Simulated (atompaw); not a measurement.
# Lr: a PAW (atompaw) potential and its near relatives

Aim: generate and test one potential in full, then change a few of its settings and see what happens to hardness, ghosts and scattering.

The numbers are computed with atompaw 4.2.0.5 (PBE, scalar-relativistic, spin-unpolarised reference atom).

4 further runs of the same task are left out: 1 that didn't finish, 3 set aside as unsound or not needed.

**1. Starting point**

Typed settings, in words:

```json
{
 "element": "lawrencium (Lr, Z = 103)",
 "type": "PAW",
 "frozen core": "[Xe] 4f14 5d10",
 "valence charge": "25",
 "reference configuration": "5f13 6s2 6p6 6d1 7s2 7p1",
 "partial waves": "6s (bound): rc 1.76 bohr; 7s (bound): rc 3.40 bohr; 6p (bound): rc 3.00 bohr; 7p (bound): rc 2.82 bohr; 6d (bound): rc 3.40 bohr; 6d channel at 0.55 Ry: rc 3.40 bohr; 5f (bound): rc 1.02 bohr; 5f channel at -0.95 Ry: rc 1.02 bohr",
 "local potential": "bessel scheme, radius 2.60 bohr",
 "core correction": "smooth core density matched at 2.60 bohr",
 "augmentation charge": "sinc compensation charge, radius 2.88 bohr; PAW radius 3.40 bohr; waves and projectors: custom rrkj gramschmidtortho"
}
```

**2. Generation of the first potential**

The input, Lr.input:

```
Lr 103
GGA-PBE scalarrelativistic loggrid 2001 logderivrange -8 5 326
7 7 6 5 0 0
7 1 1
6 2 1
5 3 13
0 0 0
c
c
c
c
c
v
v
c
c
c
c
v
v
c
c
c
v
c
v
3
3.40 2.88 2.60 2.60
n
n
y
0.55
n
y
-0.95
n
custom rrkj gramschmidtortho sinc
bessel
1.76
3.40
3.00
2.82
3.40
3.40
1.02
1.02
PWSCFOUT
UPFDX 0.0125d0 UPFXMIN -7.d0 UPFZMESH 103.d0
END
```

Launch:

```sh
atompaw < Lr.input > Lr.log
```

What the program wrote to the file Lr (summary file):

```text
 Completed calculations for Lr (AE)

 Exchange-correlation type: GGA, Perdew-Burke-Ernzerhof

 Radial integration grid is logarithmic 
 r0 =   6.7864219E-05 h =   6.9900146E-03   n =      2001 rmax =   8.0000000E+01

 Scalar relativistic calculation

 AEatom converged in  32 iterations
   nz     = 103.00
   delta  =       4.156981184150E-15

 All Electron Orbital energies:         
  n  l      occupancy      energy
  1  0      2.0000000E+00 -1.1345238E+04
  2  0      2.0000000E+00 -2.2203280E+03
  3  0      2.0000000E+00 -5.8040319E+02
  4  0      2.0000000E+00 -1.5768451E+02
  5  0      2.0000000E+00 -3.7411280E+01
  6  0      2.0000000E+00 -5.7397691E+00
  7  0      2.0000000E+00 -5.3183930E-01
  2  1      6.0000000E+00 -1.7519007E+03
  3  1      6.0000000E+00 -4.5380396E+02
  4  1      6.0000000E+00 -1.1662574E+02
  5  1      6.0000000E+00 -2.4140954E+01
  6  1      6.0000000E+00 -2.6146309E+00
  7  1      1.0000000E+00 -1.4947015E-01
  3  2      1.0000000E+01 -3.6427030E+02
  4  2      1.0000000E+01 -8.2497179E+01
  5  2      1.0000000E+01 -1.2266271E+01
  6  2      1.0000000E+00 -3.0561405E-01
  4  3      1.4000000E+01 -4.8661550E+01
  5  3      1.3000000E+01 -1.4388074E+00

 Total energy
   Total                    :   -75097.44153277635633

 ---
 Completed calculations for Lr (SC)

 Exchange-correlation type: GGA, Perdew-Burke-Ernzerhof

 Radial integration grid is logarithmic 
 r0 =   6.7864219E-05 h =   6.9900146E-03   n =      2001 rmax =   8.0000000E+01

 Scalar relativistic calculation

 SCatom converged in   4 iterations
   nz     = 103.00
   delta  =       1.344528710072E-15

 Valence Electron Orbital energies:         
  n  l      occupancy      energy
   6  0      2.0000000E+00 -5.7397691E+00
   7  0      2.0000000E+00 -5.3183930E-01
   6  1      6.0000000E+00 -2.6146309E+00
   7  1      1.0000000E+00 -1.4947015E-01
   6  2      1.0000000E+00 -3.0561405E-01
   5  3      1.3000000E+01 -1.4388074E+00

 Total energy
   Total                    :   -75097.44153277958685
   Valence                  :    -1560.95985095473384

 PAW parameters: 
       lmax =            3
         rc =    3.4195572123021027     
        irc =         1550
   rc_shape =    2.8914181709160185     
    rc_vloc =    2.6035978721086552     
    rc_core =    2.6035978721086552     
   Vloc: truncated form - Vps(r)=A.sin(qr)/r for r<rc
   Projector type: RRKJ pseudization + Gram-Schmidt ortho.
   Sinc^2 compensation charge shape zeroed at   2.8914E+00

 Number of basis functions     8
 No.   n  nodes  l      Energy         Cp coeff         Occ
  1    6    5    0   -0.5739769E+01  0.1000000E+01  0.2000000E+01
  2    7    6    0   -0.5318393E+00  0.5656848E+00  0.2000000E+01
  3    6    4    1   -0.2614631E+01  0.1000000E+01  0.6000000E+01
  4    7    5    1   -0.1494702E+00  0.2676503E+00  0.1000000E+01
  5    6    3    2   -0.3056141E+00  0.1000000E+01  0.1000000E+01
  6  999    4    2    0.5500000E+00  0.6636228E+00  0.0000000E+00
  7    5    1    3   -0.1438807E+01  0.1000000E+01  0.1300000E+02
  8  999    2    3   -0.9500000E+00  0.9659572E-02  0.0000000E+00

 Eigenvalues of overlap operator (in the basis of projectors):
    1        1.02493027E-01
    2        1.56708684E-01
    3        8.71095599E-01
    4        2.45698332E+00
    5        2.65733619E+00
    6        2.93915552E+00
    7        4.36942138E+00
    8        7.04870637E+01

 Orbital leakage outside PAW augmentation regions
   orb  is_core?  %out_of_sphere
   1 0    T           0.00
   2 0    T           0.00
   3 0    T          -0.00
   4 0    T           0.00
   5 0    T           0.00
   6 0    F           0.00
   7 0    F          36.54
   2 1    T           0.00
   3 1    T           0.00
   4 1    T           0.00
   5 1    T           0.00
   6 1    F           0.26
   7 1    F          80.18
   3 2    T           0.00
   4 2    T           0.00
   5 2    T           0.00
   6 2    F          19.53
   4 3    T           0.00
   5 3    F           0.06

 Summary of PAW energies
   Total valence energy     :  -1560.99043974974529
   Smooth energy            :    186.76555480594160
   One center               :  -1747.75599455568681
   Smooth kinetic           :    260.98980710604081
   Vloc energy              :    -55.12951659303284
   Smooth exch-corr         :    -33.75030081525495
   One-center xc            :  -1130.77333832966406
```

Wall time 12 s (1 thread, shared host).

All-electron and pseudo partial waves u(r) = r·R(r), from the program's wave files:

| r (bohr) | 6d AE | 6d PS | 7p AE | 7p PS |
| --- | --- | --- | --- | --- |
| 0.131 | -0.0063 | 0.0004 | 0.0242 | -0.0010 |
| 0.262 | 0.1684 | 0.0034 | -0.0729 | -0.0040 |
| 0.392 | -0.1082 | 0.0112 | 0.0787 | -0.0083 |
| 0.523 | -0.2837 | 0.0257 | 0.1236 | -0.0135 |
| 0.654 | -0.2473 | 0.0482 | 0.0443 | -0.0186 |
| 0.785 | -0.0931 | 0.0794 | -0.0672 | -0.0225 |
| 0.915 | 0.0902 | 0.1187 | -0.1545 | -0.0242 |
| 1.046 | 0.2607 | 0.1657 | -0.2025 | -0.0226 |
| 1.177 | 0.3998 | 0.2187 | -0.2126 | -0.0169 |
| 1.308 | 0.5051 | 0.2754 | -0.1933 | -0.0062 |
| 1.438 | 0.5792 | 0.3329 | -0.1542 | 0.0097 |
| 1.569 | 0.6282 | 0.3895 | -0.1023 | 0.0311 |
| 1.700 | 0.6568 | 0.4420 | -0.0438 | 0.0580 |
| 1.831 | 0.6696 | 0.4882 | 0.0170 | 0.0897 |
| 1.962 | 0.6705 | 0.5261 | 0.0772 | 0.1254 |
| 2.092 | 0.6627 | 0.5543 | 0.1345 | 0.1639 |
| 2.223 | 0.6486 | 0.5726 | 0.1884 | 0.2045 |
| 2.354 | 0.6300 | 0.5807 | 0.2381 | 0.2455 |
| 2.485 | 0.6085 | 0.5794 | 0.2830 | 0.2857 |
| 2.615 | 0.5852 | 0.5701 | 0.3229 | 0.3235 |
| 2.746 | 0.5605 | 0.5541 | 0.3584 | 0.3584 |
| 2.877 | 0.5353 | 0.5334 | 0.3893 | 0.3893 |
| 3.008 | 0.5099 | 0.5098 | 0.4157 | 0.4157 |
| 3.138 | 0.4848 | 0.4850 | 0.4379 | 0.4379 |
| 3.269 | 0.4599 | 0.4599 | 0.4563 | 0.4563 |
| 3.400 | 0.4354 | 0.4354 | 0.4711 | 0.4711 |

**3. Scattering by logarithmic derivatives**

Taken from the files of the generation run. The phase is arctan(r·u′/u) with u = r·R, unwrapped, with energies in Ry. A pole is an energy at which the radial function vanishes at the test radius. The pseudo phase is shifted by a multiple of π to meet the all-electron one at the reference energy. Levels narrower than the energy grid can be missing from the poles. The last column is the largest difference on the grid between −1 and +1 Ry.

| channel | radius (bohr) | reference (Ry) | poles AE | poles PS | window around the reference with phases within 0.05 rad (Ry) | largest difference near zero (rad) |
| --- | --- | --- | --- | --- | --- | --- |
| s | 3.42 | -0.53 | -5.74, 0.36 | -5.74, 0.30, 4.57 | below 1.0 | 0.038 |
| p | 3.42 | -0.15 | -2.59, 1.79 | -2.59, 1.82 | below 3.6 | 0.002 |
| d | 3.42 | -0.31 | 0.04, 3.92 | 0.04, 3.58 | below 1.5 | 0.001 |
| f | 3.42 | -1.44 | -1.41, 2.42 | -1.41, 2.47 | below 3.6 | 0.011 |

Phases (rad) along the scan:

| E (Ry) | s AE | s PS | f AE | f PS |
| --- | --- | --- | --- | --- |
| -8.00 | 1.462 | 1.462 | 1.470 | 1.470 |
| -7.52 | 1.458 | 1.458 | 1.467 | 1.467 |
| -7.04 | 1.454 | 1.453 | 1.464 | 1.464 |
| -6.56 | 1.449 | 1.448 | 1.460 | 1.460 |
| -6.08 | 1.443 | 1.442 | 1.456 | 1.456 |
| -5.60 | -1.702 | -1.703 | 1.451 | 1.451 |
| -5.12 | -1.711 | -1.712 | 1.446 | 1.446 |
| -4.64 | -1.720 | -1.721 | 1.440 | 1.440 |
| -4.16 | -1.731 | -1.732 | 1.434 | 1.434 |
| -3.68 | -1.744 | -1.746 | 1.426 | 1.426 |
| -3.20 | -1.761 | -1.764 | 1.417 | 1.417 |
| -2.72 | -1.785 | -1.788 | 1.405 | 1.405 |
| -2.24 | -1.822 | -1.825 | 1.391 | 1.391 |
| -1.76 | -1.885 | -1.891 | 1.369 | 1.369 |
| -1.28 | -2.035 | -2.043 | -1.781 | -1.781 |
| -0.80 | -2.765 | -2.775 | -1.824 | -1.824 |
| -0.32 | -4.366 | -4.369 | -1.884 | -1.884 |
| 0.16 | -4.658 | -4.670 | -2.001 | -2.001 |
| 0.64 | -4.768 | -4.794 | -2.349 | -2.346 |
| 1.12 | -4.850 | -4.909 | -3.732 | -3.715 |
| 1.60 | -4.950 | -5.127 | -4.451 | -4.442 |
| 2.08 | -5.148 | -6.175 | -4.641 | -4.633 |
| 2.56 | -5.921 | -7.432 | -4.738 | -4.727 |
| 3.04 | -7.272 | -7.669 | -4.819 | -4.801 |
| 3.52 | -7.600 | -7.760 | -4.926 | -4.886 |
| 4.00 | -7.714 | -7.811 | -5.187 | -5.039 |
| 4.48 | -7.775 | -7.848 | -6.608 | -5.591 |
| 4.96 | -7.815 | -7.879 | -7.514 | -7.174 |

**4. Cutoff and ghost test in a Bessel basis**

A separate test, outside the generator: the pseudo-atom's Hamiltonian at the reference potential is diagonalised in spherical Bessel functions j_l(qr) that vanish at 20 bohr, with q² up to the cutoff.

All-electron valence levels (Ry): 6s -5.7398, 7s -0.5318, 6p -2.6146, 7p -0.1495, 6d -0.3056, 5f -1.4388. The lowest levels of each channel (Ry) by cutoff; the last column sums, over occupied levels, occupation times the distance from the level at 400 Ry. A positive value at high cutoff is not a bound level.

| cutoff (Ry) | s #1 | s #2 | p #1 | p #2 | d #1 | f #1 | Σ f·Δε (mRy) |
| --- | --- | --- | --- | --- | --- | --- | --- |
| 8 | -5.3455 | -0.5318 | -2.6124 | -0.1493 | -0.3051 | 0.0828 | 20584.6 |
| 15 | -5.7259 | -0.5319 | -2.6146 | -0.1494 | -0.3056 | 0.0828 | 19809.8 |
| 25 | -5.7391 | -0.5319 | -2.6146 | -0.1495 | -0.3056 | 0.0828 | 19782.7 |
| 40 | -5.7397 | -0.5319 | -2.6146 | -0.1495 | -0.3056 | 0.0827 | 19780.8 |
| 55 | -5.7397 | -0.5319 | -2.6146 | -0.1495 | -0.3056 | 0.0817 | 19768.0 |
| 90 | -5.7398 | -0.5319 | -2.6146 | -0.1495 | -0.3056 | -1.2275 | 2748.4 |
| 120 | -5.7398 | -0.5319 | -2.6146 | -0.1495 | -0.3056 | -1.4297 | 119.2 |
| 180 | -5.7398 | -0.5319 | -2.6146 | -0.1495 | -0.3056 | -1.4371 | 23.2 |
| 200 | -5.7398 | -0.5319 | -2.6146 | -0.1495 | -0.3056 | -1.4382 | 8.9 |
| 260 | -5.7398 | -0.5319 | -2.6146 | -0.1495 | -0.3056 | -1.4386 | 3.3 |
| 400 | -5.7398 | -0.5319 | -2.6146 | -0.1495 | -0.3056 | -1.4389 | 0.0 |

The sum stays within 10 mRy from 200 Ry and within 1 mRy only somewhere over 300 Ry. The sum leaves out empty levels, which can need more. Ghost test: no level below the all-electron spectrum of its channel (s, p, d, f tested).

**5. Now with functional LDA (PW92); waves 6s (bound): rc 1.55 bohr; 7s (bound): rc 3.00 bohr; 6p …**

In full, the change is: functional LDA (PW92); waves 6s (bound): rc 1.55 bohr; 7s (bound): rc 3.00 bohr; 6p (bound): rc 2.65 bohr; 7p (bound): rc 2.50 bohr; 6d (bound): rc 3.00 bohr; 6d channel at 0.55 Ry: rc 3.00 bohr; 5f (bound): rc 0.90 bohr; 5f channel at -0.95 Ry: rc 0.90 bohr; local potential bessel scheme, radius 2.30 bohr; core correction smooth core density matched at 2.30 bohr (was smooth core density matched at 2.60 bohr); augmentation sinc compensation charge, radius 2.55 bohr; PAW radius 3.00 bohr; waves and projectors: custom rrkj gramschmidtortho.

The input, Lr.input:

```
Lr 103
LDA-PW scalarrelativistic loggrid 2001 logderivrange -8 5 326
7 7 6 5 0 0
7 1 1
6 2 1
5 3 13
0 0 0
c
c
c
c
c
v
v
c
c
c
c
v
v
c
c
c
v
c
v
3
3.00 2.55 2.30 2.30
n
n
y
0.55
n
y
-0.95
n
custom rrkj gramschmidtortho sinc
bessel
1.55
3.00
2.65
2.50
3.00
3.00
0.90
0.90
PWSCFOUT
UPFDX 0.0125d0 UPFXMIN -7.d0 UPFZMESH 103.d0
END
```

Launch:

```sh
atompaw < Lr.input > Lr.log
```

The output, the file Lr (summary file):

```text
 Completed calculations for Lr (AE)

 Exchange-correlation type: LDA, Perdew-Wang correlation

 Radial integration grid is logarithmic 
 r0 =   6.7864219E-05 h =   6.9900146E-03   n =      2001 rmax =   8.0000000E+01

 Scalar relativistic calculation

 AEatom converged in  39 iterations
   nz     = 103.00
   delta  =       9.090380233928E-14

 All Electron Orbital energies:         
  n  l      occupancy      energy
  1  0      2.0000000E+00 -1.1336961E+04
  2  0      2.0000000E+00 -2.2187780E+03
  3  0      2.0000000E+00 -5.7997671E+02
  4  0      2.0000000E+00 -1.5750487E+02
  5  0      2.0000000E+00 -3.7427682E+01
  6  0      2.0000000E+00 -5.7600918E+00
  7  0      2.0000000E+00 -5.4755340E-01
  2  1      6.0000000E+00 -1.7515513E+03
  3  1      6.0000000E+00 -4.5371540E+02
  4  1      6.0000000E+00 -1.1654961E+02
  5  1      6.0000000E+00 -2.4131876E+01
  6  1      6.0000000E+00 -2.6322772E+00
  7  1      1.0000000E+00 -1.5695744E-01
  3  2      1.0000000E+01 -3.6428546E+02
  4  2      1.0000000E+01 -8.2489660E+01
  5  2      1.0000000E+01 -1.2260730E+01
  6  2      1.0000000E+00 -3.2355723E-01
  4  3      1.4000000E+01 -4.8693247E+01
  5  3      1.3000000E+01 -1.4463859E+00

 Total energy
   Total                    :   -75061.32435545972839

 ---
 Completed calculations for Lr (SC)

 Exchange-correlation type: LDA, Perdew-Wang correlation

 Radial integration grid is logarithmic 
 r0 =   6.7864219E-05 h =   6.9900146E-03   n =      2001 rmax =   8.0000000E+01

 Scalar relativistic calculation

 SCatom converged in   4 iterations
   nz     = 103.00
   delta  =       4.119385111912E-15

 Valence Electron Orbital energies:         
  n  l      occupancy      energy
   6  0      2.0000000E+00 -5.7600918E+00
   7  0      2.0000000E+00 -5.4755340E-01
   6  1      6.0000000E+00 -2.6322772E+00
   7  1      1.0000000E+00 -1.5695745E-01
   6  2      1.0000000E+00 -3.2355722E-01
   5  3      1.3000000E+01 -1.4463859E+00

 Total energy
   Total                    :   -75061.32435546841589
   Valence                  :    -1525.41469926201898

 PAW parameters: 
       lmax =            3
         rc =    3.0152662950901190     
        irc =         1532
   rc_shape =    2.5674517995917934     
    rc_vloc =    2.3118793126932711     
    rc_core =    2.3118793126932711     
   Vloc: truncated form - Vps(r)=A.sin(qr)/r for r<rc
   Projector type: RRKJ pseudization + Gram-Schmidt ortho.
   Sinc^2 compensation charge shape zeroed at   2.5675E+00

 Number of basis functions     8
 No.   n  nodes  l      Energy         Cp coeff         Occ
  1    6    5    0   -0.5760092E+01  0.1000000E+01  0.2000000E+01
  2    7    6    0   -0.5475534E+00  0.5752441E+00  0.2000000E+01
  3    6    4    1   -0.2632277E+01  0.1000000E+01  0.6000000E+01
  4    7    5    1   -0.1569574E+00  0.7768102E+00  0.1000000E+01
  5    6    3    2   -0.3235572E+00  0.1000000E+01  0.1000000E+01
  6  999    4    2    0.5500000E+00  0.3574410E+00  0.0000000E+00
  7    5    1    3   -0.1446386E+01  0.1000000E+01  0.1300000E+02
  8  999    2    3   -0.9500000E+00  0.4914621E-02  0.0000000E+00

 Eigenvalues of overlap operator (in the basis of projectors):
    1        8.99388725E-02
    2        1.56646855E-01
    3        1.83512650E-01
    4        5.34052058E-01
    5        2.60328045E+00
    6        2.67442831E+00
    7        4.27417791E+00
    8        9.83594709E+00

 Orbital leakage outside PAW augmentation regions
   orb  is_core?  %out_of_sphere
   1 0    T           0.00
   2 0    T           0.00
   3 0    T          -0.00
   4 0    T           0.00
   5 0    T           0.00
   6 0    F           0.03
   7 0    F          50.43
   2 1    T           0.00
   3 1    T           0.00
   4 1    T           0.00
   5 1    T           0.00
   6 1    F           0.85
   7 1    F          88.07
   3 2    T           0.00
   4 2    T          -0.00
   5 2    T           0.00
   6 2    F          27.66
   4 3    T           0.00
   5 3    F           0.18

 Summary of PAW energies
   Total valence energy     :  -1525.41467288941431
   Smooth energy            :    237.78685551928504
   One center               :  -1763.20152840869923
   Smooth kinetic           :    307.44438916642679
   Vloc energy              :    -39.90502557437276
   Smooth exch-corr         :    -39.19834639847244
   One-center xc            :  -1089.76180467727932
```

Wall time 16 s (1 thread, shared host).

Against the first potential, the loose cutoff goes from 200 Ry to 260 Ry and there is no bound ghost.

**6. Results**

Cutoffs, loose and tight: the cutoffs (Ry, on a coarse ladder) from which the occupation-weighted sum of valence levels, in a spherical-Bessel basis at the reference potential, stays within 10 and 1 mRy of its value at 400 Ry; empty and scattering waves don't count. The number of plane waves in a given cell goes as the cutoff to the power 3/2; it is given for the loose cutoff, relative to the first potential. The phase difference is the largest within 1 Ry of zero, over the channels with partial waves.

```csv
change,outcome,"cutoff, loose","cutoff, tight","plane waves, relative",bound ghosts,phase difference near zero (rad),lowest overlap eigenvalue (Bessel basis)
first potential,generated,200 Ry,over 300 Ry,1.00,none,0.038,0.190
"functional LDA (PW92); waves 6s (bound): rc 1.55 bohr; 7s (bound): rc 3.00 bohr; 6p (bound): rc 2.65 bohr; 7p (bound): rc 2.50 bohr; 6d (bound): rc 3.00 bohr; 6d channel at 0.55 Ry: rc 3.00 bohr; 5f (bound): rc 0.90 bohr; 5f channel at -0.95 Ry: rc 0.90 bohr; local potential bessel scheme, radius 2.30 bohr; core correction smooth core density matched at 2.30 bohr (was smooth core density matched at 2.60 bohr); augmentation sinc compensation charge, radius 2.55 bohr; PAW radius 3.00 bohr; waves and projectors: custom rrkj gramschmidtortho",generated,260 Ry,over 300 Ry,1.48,none,0.028,0.059
```

What this shows: The softest is the first potential, at 200 Ry; the highest cutoff read, 260 Ry, costs 1.5 times the plane waves.

The first potential by itself. The potential is very hard: the looser tolerance needs 200 Ry. The tighter tolerance needs over 300 Ry, and converged work needs a cutoff nearer that. The slowest occupied level is 5f: taken alone it needs 200 Ry to come within 1 mRy, against 21 Ry for 6s. No bound ghost shows below the valence levels. Of the channels read, s scatters worst near zero energy, by up to 0.04 rad.
